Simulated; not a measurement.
# HfGe3W2: a trial structure relaxed, part 3 of 4

Where does this trial cell of HfGe3W2 go when cell and atoms are let free?

DFT PBE, scalar-relativistic, plane waves, PAW. Earlier steps stand in the parts before.

### 5 Relaxation on the finer mesh

The end of the coarse run is made exact in the group found at a tolerance of 0.06 Å and reduced to its primitive cell.

input.yaml

```yaml
crystal:
  lattice:
    - [5.3524610705, 0.0, 0.0]
    - [-2.6762305352, 4.6353672598, 0.0]
    - [0.0, 0.0, 4.2310845969]
  atoms:
    - { symbol: Hf, position: [0.0, 0.0, 0.0] }
    - { symbol: Ge, position: [0.5, 0.0, 0.5] }
    - { symbol: Ge, position: [0.5, 0.5, 0.5] }
    - { symbol: Ge, position: [0.0, 0.5, 0.5] }
    - { symbol: W, position: [0.3333333333, 0.6666666667, 0.0] }
    - { symbol: W, position: [0.6666666667, 0.3333333333, 0.0] }
basis:
  ecutwfc: 420
kpoints:
  mp_grid: { grid: [12, 12, 10] }
hamiltonian:
  xc: pbe
scf:
  occupations: { method: gaussian, width: 0.1 }
output:
  forces: true
  stress: true
  eigenvalues: true
  write_density: true
  write_potential: true
  elf: true
  volumetric_format: npy
relax:
  adjacent_minimum: "off"
  f_tol: 0.01
  max_steps: 80
  cell: { stress_tol: 0.05 }
```

Started as:

```console
> dft run input.yaml --threads 1 --pin off --max-ram 2560MiB --backend cpu --events-out ev --progress --plain --runs-dir out
```

Standard output:

```text
Warning: RAYON_NUM_THREADS=1 ignored (pool sized by the plan → 1); use --threads N
Engine: dft, aarch64-unknown-linux-gnu
Pseudopotentials: kind: paw
Pseudopotential: Hf, paw, valence charge 26, recommended cutoff 420 eV (normal), Hf.paw
Pseudopotential: Ge, paw, valence charge 14, recommended cutoff 420 eV (normal), Ge.paw
Pseudopotential: W, paw, valence charge 14, recommended cutoff 420 eV (normal), W.paw
Functional definition: PBE
  parameter kappa = 0.804
  parameter beta = 0.06672455060314922
  exchange = pbe_x(kappa = kappa, mu = beta*pi^2/3)
  correlation = pbe_c(beta = beta)
Crystal: 6 atoms, lattice volume = 104.976 Å³
Basis set: ecut = 420 eV, 2061 PW (Γ), exchange–correlation on 72×72×60 points (8 copies of the dense FFT grid, shifted against one another)
Bands: 58, of which v1, the nominal top of the filled ones, is band 48 counted from 1 (47 counted from 0)
Symmetry: 24 space group operations
Space group: P6/mmm (ITA 191), of the structure as read, at distance tolerance 4.7e-5 Å
k-points: 114 of 1440
Non-local potential: Hf, projectors of the file, l = 0: 3, l = 1: 2, l = 2: 2, l = 3: 3
Non-local potential: Ge, projectors of the file, l = 0: 2, l = 1: 2, l = 2: 3, l = 3: 1
Non-local potential: W, projectors of the file, l = 0: 3, l = 1: 2, l = 2: 2, l = 3: 1
PAW form: soft (Blöchl's): semilocal exchange-correlation on the pseudo side does not see the compensation charge
PAW one-centre angular grid: Hf, 590 points (default); XC on 64 Gauss nodes
PAW one-centre angular grid: Ge, 590 points (default); XC on 64 Gauss nodes
PAW one-centre angular grid: W, 590 points (default); XC on 64 Gauss nodes
Initial density: superposition of atomic densities (neutral atoms: chi_scale 0, normalization atom), corrected by the library's trained network
Initial wavefunctions: pseudopotential atomic-orbital guess
Functional: x = pbe(κ = 0.804, μ = 0.2195149727645171), c = pbe(β = 0.06672455060314922)
SCF iter   1: F=—  HF=-49374.297706 eV  |F-HF|=—  |Δ(HF+E_count)|=         —  Δρ=6.73e-3  dr2=1.05e-1  ethr=1.77e-3  ⟨swp⟩=5.6  Hψ=25682  notcnv=0
preconditioner: auto → Kerker (q_TF=auto, 2.688 Å⁻¹)  [metal: Δε(μ)=0.007 eV  Ē_g=18.162 eV  σ=0.100 eV  W_gap=0.04  n_scr=26 (ndim 8)  ℏωp=32.0 eV  f_vac=0.000  D(μ)=4.32/eV (n_scr^D=32)]
SCF iter   2: F=—  HF=-49374.288887 eV  |F-HF|=—  |Δ(HF+E_count)|=   8.82e-3  Δρ=3.76e-3  dr2=3.23e-2  ethr=1.09e-4  ⟨swp⟩=1.0  Hψ=7638  notcnv=0  defer=2
SCF iter   3: F=—  HF=-49374.285394 eV  |F-HF|=—  |Δ(HF+E_count)|=   3.49e-3  Δρ=5.41e-4  dr2=3.54e-4  ethr=3.36e-5  ⟨swp⟩=2.0  Hψ=7155  notcnv=0  defer=2
SCF iter   4: F=—  HF=-49374.285064 eV  |F-HF|=—  |Δ(HF+E_count)|=   3.30e-4  Δρ=3.70e-4  dr2=1.09e-4  ethr=3.69e-7  ⟨swp⟩=2.0  Hψ=11531  notcnv=0  defer=2
SCF iter   5: F=—  HF=-49374.285066 eV  |F-HF|=—  |Δ(HF+E_count)|=   1.95e-6  Δρ=9.14e-5  dr2=1.03e-5  ethr=1.13e-7  ⟨swp⟩=2.0  Hψ=11538  notcnv=0  defer=2
SCF iter   6: F=—  HF=-49374.284989 eV  |F-HF|=—  |Δ(HF+E_count)|=   7.71e-5  Δρ=3.97e-5  dr2=1.70e-6  ethr=1.07e-8  ⟨swp⟩=2.0  Hψ=10735  notcnv=0  defer=2
SCF iter   7: F=—  HF=-49374.284988 eV  |F-HF|=—  |Δ(HF+E_count)|=   9.44e-7  Δρ=1.62e-5  dr2=4.09e-7  ethr=1.77e-9  ⟨swp⟩=2.0  Hψ=11432  notcnv=0  defer=2
SCF iter   8: F=-49374.284988 eV  HF=-49374.284988 eV  |F-HF|=3.81e-8  |Δ(HF+E_count)|=   4.67e-9  Δρ=5.42e-6  dr2=5.52e-8  ethr=1.04e-10  ⟨swp⟩=12.3  Hψ=43278  notcnv=0
SCF 1 converged in 8 iterations: F = -49374.284988 eV  dr2 = 5.52e-8
relax step   1: F+E_penalty+E_count = -49374.28498820 eV  Δ(F+E_penalty+E_count) = +0.000e0 eV  max|allowed force component| = 8.172e-17 eV/Å  Δτ_max = 0.0000 Å  P = +0.068 GPa  Ω = 104.976 Å³  (8 SCF iters, dr2 threshold 1.00e-7 eV, accepted)
Crystal: 6 atoms, lattice volume = 104.880 Å³
Initial density: handed on by an earlier stage of this run
Initial wavefunctions: those handed on with the density
iter 1 solved again at ethr=6.27e-7 eV; its pass at ethr=3.10e-3 eV (dr2=6.02e-4 eV) is discarded
SCF iter   1: F=—  HF=-49374.286580 eV  |F-HF|=—  |Δ(HF+E_count)|=         —  Δρ=8.17e-4  dr2=8.35e-4  ethr=6.27e-7  ⟨swp⟩=3.0  Hψ=28981  notcnv=0
preconditioner: auto → Kerker (q_TF=auto, 2.688 Å⁻¹)  [metal: Δε(μ)=0.011 eV  Ē_g=18.202 eV  σ=0.100 eV  W_gap=0.06  n_scr=26 (ndim 8)  ℏωp=32.0 eV  f_vac=0.000  D(μ)=4.53/eV (n_scr^D=44)]
SCF iter   2: F=—  HF=-49374.286432 eV  |F-HF|=—  |Δ(HF+E_count)|=   1.49e-4  Δρ=4.76e-4  dr2=3.14e-4  ethr=6.27e-7  ⟨swp⟩=1.0  Hψ=6615  notcnv=0
SCF iter   3: F=—  HF=-49374.286268 eV  |F-HF|=—  |Δ(HF+E_count)|=   1.64e-4  Δρ=6.82e-5  dr2=6.56e-6  ethr=3.28e-7  ⟨swp⟩=2.0  Hψ=7627  notcnv=0
SCF iter   4: F=—  HF=-49374.286267 eV  |F-HF|=—  |Δ(HF+E_count)|=   1.06e-6  Δρ=3.07e-5  dr2=1.05e-6  ethr=6.83e-9  ⟨swp⟩=2.0  Hψ=10852  notcnv=0
iter 5 did not close the SCF: its close was put off for the readings that it lacked (scf_convergence_deferred on its scf_iter line)
SCF iter   5: F=-49374.286266 eV  HF=-49374.286266 eV  |F-HF|=6.71e-8  |Δ(HF+E_count)|=   8.42e-7  Δρ=1.27e-5  dr2=1.85e-7  ethr=1.10e-9  ⟨swp⟩=2.0  Hψ=11115  notcnv=0
SCF iter   6: F=-49374.286266 eV  HF=-49374.286266 eV  |F-HF|=4.78e-8  |Δ(HF+E_count)|=   1.25e-8  Δρ=4.36e-6  dr2=2.50e-8  ethr=1.93e-10  ⟨swp⟩=6.1  Hψ=41768  notcnv=0
the search or the solves at the SCF's close seem to have found levels that the self-consistency loop had missed (the run counts 1). By its estimate they hold under 1e-12 electrons; where the run keeps them, the occupations were computed again with them
SCF 2 converged in 6 iterations: F = -49374.286266 eV  dr2 = 2.50e-8
relax step   2: F+E_penalty+E_count = -49374.28626582 eV  Δ(F+E_penalty+E_count) = -1.278e-3 eV  max|allowed force component| = 1.110e-16 eV/Å  Δτ_max = 0.0000 Å  P = +0.065 GPa  Ω = 104.880 Å³  energy of the carried Pulay correction = +4.271e-5 eV  (6 SCF iters, dr2 threshold 6.00e-7 eV, accepted)
Crystal: 6 atoms, lattice volume = 104.962 Å³
iter 1 solved again at ethr=4.78e-8 eV; its pass at ethr=3.10e-3 eV (dr2=4.59e-5 eV) is discarded
SCF iter   1: F=—  HF=-49374.286464 eV  |F-HF|=—  |Δ(HF+E_count)|=         —  Δρ=1.95e-4  dr2=6.04e-5  ethr=4.78e-8  ⟨swp⟩=3.0  Hψ=27418  notcnv=0
preconditioner: auto → Kerker (q_TF=auto, 2.688 Å⁻¹)  [metal: Δε(μ)=0.004 eV  Ē_g=18.196 eV  σ=0.100 eV  W_gap=0.02  n_scr=26 (ndim 8)  ℏωp=32.0 eV  f_vac=0.000  D(μ)=4.54/eV (n_scr^D=44)]
SCF iter   2: F=—  HF=-49374.286382 eV  |F-HF|=—  |Δ(HF+E_count)|=   8.26e-5  Δρ=1.15e-4  dr2=2.34e-5  ethr=4.78e-8  ⟨swp⟩=1.0  Hψ=6623  notcnv=0
SCF iter   3: F=—  HF=-49374.286375 eV  |F-HF|=—  |Δ(HF+E_count)|=   6.38e-6  Δρ=1.75e-5  dr2=5.05e-7  ethr=2.44e-8  ⟨swp⟩=2.0  Hψ=7771  notcnv=0
SCF iter   4: F=—  HF=-49374.286375 eV  |F-HF|=—  |Δ(HF+E_count)|=   5.14e-8  Δρ=6.65e-6  dr2=5.35e-8  ethr=5.26e-10  ⟨swp⟩=2.0  Hψ=10974  notcnv=0
iter 5 did not close the SCF: its close was put off for the readings that it lacked (scf_convergence_deferred on its scf_iter line)
SCF iter   5: F=-49374.286375 eV  HF=-49374.286375 eV  |F-HF|=1.38e-8  |Δ(HF+E_count)|=   8.70e-8  Δρ=4.13e-6  dr2=2.20e-8  ethr=5.57e-11  ⟨swp⟩=2.0  Hψ=11886  notcnv=0
SCF iter   6: F=-49374.286375 eV  HF=-49374.286375 eV  |F-HF|=2.36e-9  |Δ(HF+E_count)|=   1.20e-9  Δρ=1.35e-6  dr2=2.29e-9  ethr=2.30e-11  ⟨swp⟩=5.2  Hψ=37395  notcnv=0
the search or the solves at the SCF's close seem to have found levels that the self-consistency loop had missed (the run counts 1). By its estimate they hold under 1e-12 electrons; where the run keeps them, the occupations were computed again with them
SCF 3 converged in 6 iterations: F = -49374.286375 eV  dr2 = 2.29e-9
relax step   3: F+E_penalty+E_count = -49374.28637523 eV  Δ(F+E_penalty+E_count) = -1.094e-4 eV  max|allowed force component| = 9.252e-17 eV/Å  Δτ_max = 0.0000 Å  P = -0.027 GPa  Ω = 104.962 Å³  energy of the carried Pulay correction = +1.448e-5 eV  (6 SCF iters, dr2 threshold 7.63e-8 eV, accepted)
Initial wavefunctions: pseudopotential atomic-orbital guess (no wavefunctions were taken with the density)
iter 1 solved again at ethr=3.32e-9 eV; its pass at ethr=3.10e-3 eV (dr2=3.19e-6 eV) is discarded
SCF iter   1: F=—  HF=-49374.286430 eV  |F-HF|=—  |Δ(HF+E_count)|=         —  Δρ=6.28e-6  dr2=7.44e-9  ethr=3.32e-9  ⟨swp⟩=3.9  Hψ=45092  notcnv=0
preconditioner: auto → Kerker (q_TF=auto, 2.688 Å⁻¹)  [metal: Δε(μ)=0.006 eV  Ē_g=18.195 eV  σ=0.100 eV  W_gap=0.03  n_scr=26 (ndim 8)  ℏωp=32.0 eV  f_vac=0.000  D(μ)=4.54/eV (n_scr^D=44)]
SCF iter   2: F=—  HF=-49374.286357 eV  |F-HF|=—  |Δ(HF+E_count)|=   7.25e-5  Δρ=3.30e-6  dr2=2.66e-9  ethr=7.75e-12  ⟨swp⟩=2.2  Hψ=12109  notcnv=0
SCF iter   3: F=—  HF=-49374.286357 eV  |F-HF|=—  |Δ(HF+E_count)|=   1.56e-9  Δρ=1.02e-6  dr2=5.70e-10  ethr=2.77e-12  ⟨swp⟩=2.7  Hψ=12132  notcnv=0
SCF iter   4: F=—  HF=-49374.286357 eV  |F-HF|=—  |Δ(HF+E_count)|=  1.02e-10  Δρ=2.49e-7  dr2=9.95e-11  ethr=1.00e-12  ⟨swp⟩=2.6  Hψ=10927  notcnv=0
iter 5 did not close the SCF: its close was put off for the readings that it lacked (scf_convergence_deferred on its scf_iter line)
SCF iter   5: F=-49374.286357 eV  HF=-49374.286357 eV  |F-HF|=1.46e-11  |Δ(HF+E_count)|=    0.00e0  Δρ=7.79e-8  dr2=5.83e-12  ethr=1.00e-12  ⟨swp⟩=1.0  Hψ=6612  notcnv=0
iter 6 did not close the SCF: its close was put off for the readings that it lacked (scf_convergence_deferred on its scf_iter line)
SCF iter   6: F=-49374.286357 eV  HF=-49374.286357 eV  |F-HF|=0.00e0  |Δ(HF+E_count)|=  1.46e-11  Δρ=5.06e-8  dr2=2.08e-12  ethr=1.00e-12  ⟨swp⟩=1.0  Hψ=6612  notcnv=0
iter 7 did not close the SCF: its close was put off for the readings that it lacked (scf_convergence_deferred on its scf_iter line)
SCF iter   7: F=-49374.286357 eV  HF=-49374.286357 eV  |F-HF|=1.46e-11  |Δ(HF+E_count)|=  1.46e-11  Δρ=1.33e-8  dr2=1.63e-13  ethr=1.00e-12  ⟨swp⟩=1.0  Hψ=6612  notcnv=0
iter 8 did not close the SCF: its close was put off for the readings that it lacked (scf_convergence_deferred on its scf_iter line)
SCF iter   8: F=-49374.286357 eV  HF=-49374.286357 eV  |F-HF|=7.28e-12  |Δ(HF+E_count)|=  1.46e-11  Δρ=2.61e-9  dr2=5.92e-15  ethr=1.00e-12  ⟨swp⟩=1.0  Hψ=6612  notcnv=0
SCF iter   9: F=-49374.286357 eV  HF=-49374.286357 eV  |F-HF|=0.00e0  |Δ(HF+E_count)|=    0.00e0  Δρ=8.22e-10  dr2=5.86e-16  ethr=1.00e-12  ⟨swp⟩=2.7  Hψ=19233  notcnv=0
SCF 4 converged in 9 iterations: F = -49374.286357 eV  dr2 = 5.86e-16
relax step   4: F+E_penalty+E_count = -49374.28635718 eV  Δ(F+E_penalty+E_count) = +1.805e-5 eV  max|allowed force component| = 9.252e-17 eV/Å  Δτ_max = 0.0000 Å  P = -0.027 GPa  Ω = 104.962 Å³  stress off target by 2.97e-2 GPa  SCF on the basis re-selected at this cell (its energy is not comparable with the rows above)  (9 SCF iters)
basis re-selected at this cell: Δ(F+E_penalty+E_count) = +1.805e-5 eV, ΔP = -0.000 GPa vs the last step (what re-selecting the basis moved, of the pressure what is left beyond the Pulay correction that the steps carried, after the strain that the cell walked since its last selection, with what the two solves' SCF thresholds leave and, on support functions, any second-order correction that the steps lacked; it is no measure of the basis error at this ecutwfc). This SCF's stress stands 2.97e-2 GPa from its target on what of the cell is left free (relax.cell.stress_tol is 5.00e-2 GPa) and its largest allowed force component is 9.25e-17 eV/Å (relax.f_tol is 1.00e-2 eV/Å): within both
SCF converged after 9 iterations
Free energy (F): -49374.286357 eV
Harris-Foulkes:  -49374.286357 eV  (|F-HF|=0.00e0)
Internal energy: -49374.263659 eV  (E = F + TS)
E sigma→0 (E₀):  -49374.275008 eV
Entropy (-TS):   -0.022698 eV (-3.783 meV/atom)
Fermi energy:    17.529900 eV
--- Per-component energies (eV) ---
  E_band       = -444.518475
  E_kinetic    = 1661.604774
  E_local      = -12928.512352  (includes V_loc(G=0)·N_el)
  E_nonlocal   = 16.520540
  E_hartree    = 5755.912072
  E_xc         = -1061.286870
  E_vxc        = -938.980446  (∫ρ·V_xc dr)
  E_paw        = -30113.808554  (= ΣΔE_a)
  E_vpaw       = 233.024134  (= ΣTr[D̂ρ^β])
  E_aug_tail   = 0.000730  (compensation charges beyond the density's cutoff)
  E_ewald      = -12704.694000
  E_smearing   = -0.022698  (= −TS)
  E_closure    = -0.000000  (closes the sum)
  Σ components = -49374.286357   (vs F -49374.286357, Δ=0.00e0)
--- Forces (eV/Å), atoms counted from 1 ---
  atom   1  Hf    -0.00000000     0.00000000     0.00000000
  atom   2  Ge    -0.00000000     0.00000000     0.00000000
  atom   3  Ge    -0.00000000    -0.00000000     0.00000000
  atom   4  Ge    -0.00000000     0.00000000     0.00000000
  atom   5  W      0.00000000    -0.00000000     0.00000000
  atom   6  W     -0.00000000     0.00000000    -0.00000000
  max |Σ_I F_I| component: 1.78e-28 eV/Å
--- Stress (GPa, compression-positive) ---
       -0.026388      -0.000000      -0.000000
       -0.000000      -0.026388       0.000000
       -0.000000       0.000000      -0.029708
  P = ⅓ Tr σ = -0.0275 GPa (-0.275 kbar)
--- Band table (eV; the first three rows and the last of 114) ---
  k-point 0: bands = ["-56.3992", "-56.3801", "-45.2475", "-20.8020", "-20.7717", "-20.7717", "-20.7586", "-20.5733", "-20.5733", "-13.9905", "-13.7918", "-13.7918", "-7.7621", "-7.7230", "-7.7230", "-7.5810", "-7.5547", "-7.5547", "-7.5432", "-7.5428", "-7.5428", "-7.4729", "-7.4729", "-7.4642", "-7.4538", "-7.4183", "-7.4183", "4.0751", "4.7479", "4.7479", "4.7541", "4.7572", "4.7572", "4.8286", "4.8331", "9.6727", "10.2420", "10.2420", "12.6995", "13.0838", "13.0838", "13.7031", "13.7031", "14.4238", "16.1373", "16.3703", "16.3703", "17.0985", "17.0985", "18.0548", "18.0548", "18.6947", "18.6947", "19.9379", "19.9379", "20.6990", "21.5582", "22.8312"]
  k-point 1: bands = ["-56.3992", "-56.3801", "-45.2475", "-20.8040", "-20.7713", "-20.7713", "-20.7590", "-20.5734", "-20.5734", "-13.9921", "-13.7917", "-13.7917", "-7.7612", "-7.7229", "-7.7229", "-7.5854", "-7.5549", "-7.5549", "-7.5421", "-7.5418", "-7.5418", "-7.4727", "-7.4727", "-7.4643", "-7.4538", "-7.4188", "-7.4188", "4.1687", "4.7481", "4.7481", "4.7541", "4.7570", "4.7570", "4.8286", "4.8331", "9.8007", "10.1700", "10.1700", "12.3347", "13.0355", "13.0355", "13.7812", "13.7812", "14.4724", "16.2327", "16.2327", "16.3533", "17.1540", "17.1540", "18.3565", "18.3565", "18.7631", "18.7631", "19.8553", "19.8553", "20.4975", "21.7452", "22.7209"]
  k-point 2: bands = ["-56.3992", "-56.3801", "-45.2474", "-20.8094", "-20.7704", "-20.7704", "-20.7598", "-20.5736", "-20.5736", "-13.9964", "-13.7914", "-13.7914", "-7.7587", "-7.7229", "-7.7229", "-7.5968", "-7.5554", "-7.5554", "-7.5392", "-7.5391", "-7.5391", "-7.4722", "-7.4722", "-7.4644", "-7.4538", "-7.4202", "-7.4202", "4.4350", "4.7487", "4.7487", "4.7553", "4.7565", "4.7565", "4.8287", "4.8332", "9.9977", "9.9977", "10.1684", "11.4842", "12.9088", "12.9088", "13.9632", "13.9632", "14.6305", "16.0211", "16.0211", "16.8419", "17.2945", "17.2945", "18.9261", "18.9261", "18.9863", "18.9863", "19.5724", "19.7623", "19.7623", "21.7860", "21.9568"]
  k-point 113: bands = ["-56.3895", "-56.3895", "-45.2474", "-20.7926", "-20.7926", "-20.7897", "-20.6725", "-20.6725", "-20.5483", "-14.0077", "-13.7922", "-13.7922", "-7.6971", "-7.6519", "-7.6519", "-7.5836", "-7.5836", "-7.5626", "-7.5626", "-7.5589", "-7.5134", "-7.4911", "-7.4867", "-7.4867", "-7.4857", "-7.4857", "-7.4458", "4.7500", "4.7500", "4.7508", "4.7564", "4.7564", "4.8300", "4.8316", "6.7204", "6.7204", "8.6141", "11.5772", "11.5772", "13.6992", "13.6992", "13.7182", "14.3997", "15.6366", "15.6366", "15.8556", "16.4269", "16.9923", "16.9923", "18.5925", "18.5925", "19.4419", "19.6686", "19.8563", "20.4667", "20.4667", "20.7136", "20.7136"]
--- Relaxed structure (3 steps of the walk, 3 accepted, 1 SCFs on fresh bases) ---
  F+E_penalty+E_count = -49374.28635718 eV   max|allowed force component| = 9.252e-17 eV/Å   (the final SCF, on the basis selected at the relaxed cell)
  cell:  # Å, volume = 104.9621 Å³
    - [5.342079584450081, -2.8811448731428528e-11, 0.0]
    - [-2.671039792200089, 4.626376629186394, 0.0]
    - [0.0, 0.0, 4.2469902113434905]
  atoms:
    - { symbol: Hf, position: [3.7460578764035565e-36, -5.6263721660584873e-36, 0.0] }
    - { symbol: Ge, position: [0.5000000000000001, 0.0, 0.5000000000000001] }
    - { symbol: Ge, position: [0.5, 0.49999999999999994, 0.5000000000000001] }
    - { symbol: Ge, position: [-2.7755575615628914e-17, 0.49999999999999994, 0.5000000000000001] }
    - { symbol: W, position: [0.33333333333333326, 0.6666666666666667, 0.0] }
    - { symbol: W, position: [0.666666666666667, 0.3333333333333333, 0.0] }
```

Run time: 3.4 min. Hardware: 1 thread of Arm Neoverse V1, shared host; peak memory 0.72 GiB.

The steps of the relaxation:

| step | energy from step 1 (eV/cell) | largest force component (eV/Å) | pressure (GPa) | volume (Å³) |
| --- | --- | --- | --- | --- |
| 1 | 0.0000 | 0.0000 | 0.07 | 104.98 |
| 2 | -0.0013 | 0.0000 | 0.07 | 104.88 |
| 3 | -0.0014 | 0.0000 | -0.03 | 104.96 |
| 4 | -0.0014 | 0.0000 | -0.03 | 104.96 |

Step 1 is the start. Step 4 repeats the geometry before it on a plane-wave basis chosen anew for that cell, so its energy need not be comparable with the rows above.

|  | before | after | change |
| --- | --- | --- | --- |
| a (Å) | 5.352 | 5.342 | -0.2 % |
| b (Å) | 5.352 | 5.342 | -0.2 % |
| c (Å) | 4.231 | 4.247 | +0.4 % |
| volume (Å³/atom) | 17.50 | 17.49 | 0.0 % |
| shortest distance (Å) | 2.620 | 2.624 | +0.2 % |
| space group (0.01 Å) | P6/mmm | P6/mmm | same |

Forces and stress were held to the start's 24 operations: a distortion of lower symmetry was not tested.

Density in a lattice plane of the grid's cell (edges 5.34 and 5.34 Å, at 0.000 of the third edge), which holds Hf and W.

Values in e/Å³, 12 rows by 12 columns:
```
15.49  3.36  0.40  0.24  0.29  0.39  0.38  0.28  0.23  0.37  3.14 14.73
 1.67  0.40  0.26  0.42  1.27  2.06  1.15  0.39  0.25  0.36  1.46  3.14
 0.26  0.24  0.42  2.14  4.98  4.97  2.05  0.40  0.23  0.25  0.36  0.37
 0.22  0.29  1.27  4.98  3.56  4.97  1.27  0.29  0.22  0.23  0.25  0.23
 0.25  0.39  2.06  4.97  4.97  2.15  0.41  0.25  0.29  0.40  0.39  0.28
 0.28  0.38  1.15  2.05  1.27  0.41  0.28  0.41  1.27  2.05  1.15  0.38
 0.25  0.28  0.39  0.40  0.29  0.25  0.41  2.15  4.97  4.97  2.06  0.39
 0.22  0.23  0.25  0.23  0.22  0.29  1.27  4.97  3.56  4.98  1.27  0.29
 0.26  0.37  0.36  0.25  0.23  0.40  2.05  4.97  4.98  2.14  0.42  0.24
 1.67  3.14  1.46  0.36  0.25  0.39  1.15  2.06  1.27  0.42  0.26  0.40
15.49 14.73  3.14  0.37  0.23  0.28  0.38  0.39  0.29  0.24  0.40  3.36
35.47 15.49  1.67  0.26  0.22  0.25  0.28  0.25  0.22  0.26  1.67 15.49
```
Columns run along the first of these edges and rows up along the second, over one cell in 12 and 12 even steps from the bottom left corner. Atoms in the plane (fractional): Hf at (0.00, 1.00), W at (0.33, 0.67), W at (0.67, 0.33).

ELF in the same plane.

Ten even steps from ' ' (0.06) to '@' (0.84):
```
@@@@@@**::::--++==----::::----==++--::--**@@@@@@
@@%%++--::--==--::::::::::::--====--::--##@@@@@@
**==::::--==--::--==++==--::::====::..--++##%%%%
::::::--==----++##%%%%##++--::====--..::--====--
::--====--==**%%##**##%%**--::====--::....::::::
==++==::--**%%++  ..++%%++----==++====--------==
++==--::++%%**..  --####==::--++++============++
==--::--**%%**==++####==::--======------------==
----::--**%%%%%%%%**==::::----::::::----::::::--
----::::==******==--::::--::::--==******==::::--
----::::::----::::::----::::==**%%%%%%%%**--::--
====------------======--::==####++==**%%**--::--
++++============++++--::==####--  ..**%%++::--==
====--------====++==----++%%++..  ++%%**--::==++
::::::::....::--====::--**%%##**##%%**==--====--
::--====--::..--====::--++##%%%%##++----==--::::
**%%%%##++--..::====::::--==++==--::--==--::::==
@@@@@@@@##--::--====--::::::::::::--==--::--++%%
@@@@@@@@**--::--++==----::::----==++--::::**@@@@
%%@@@@%%++::::==++++==------==++++==::::++%%@@@@
```
Columns run along the first of these edges and rows up along the second, over one cell in 24 and 20 even steps from the bottom left corner. Atoms in the plane (fractional): Hf at (0.00, 1.00), W at (0.33, 0.67), W at (0.67, 0.33).

Both are smooth fields of the valence electrons: close to the nuclei they are not physical.

The highest ELF values outside the cores: 0.56 beside Ge, off the lines to its neighbours, 1.2 Å from Ge; 0.52 between the atoms, 2.1 Å from Hf.

(Part 3 of 4 ends here.)
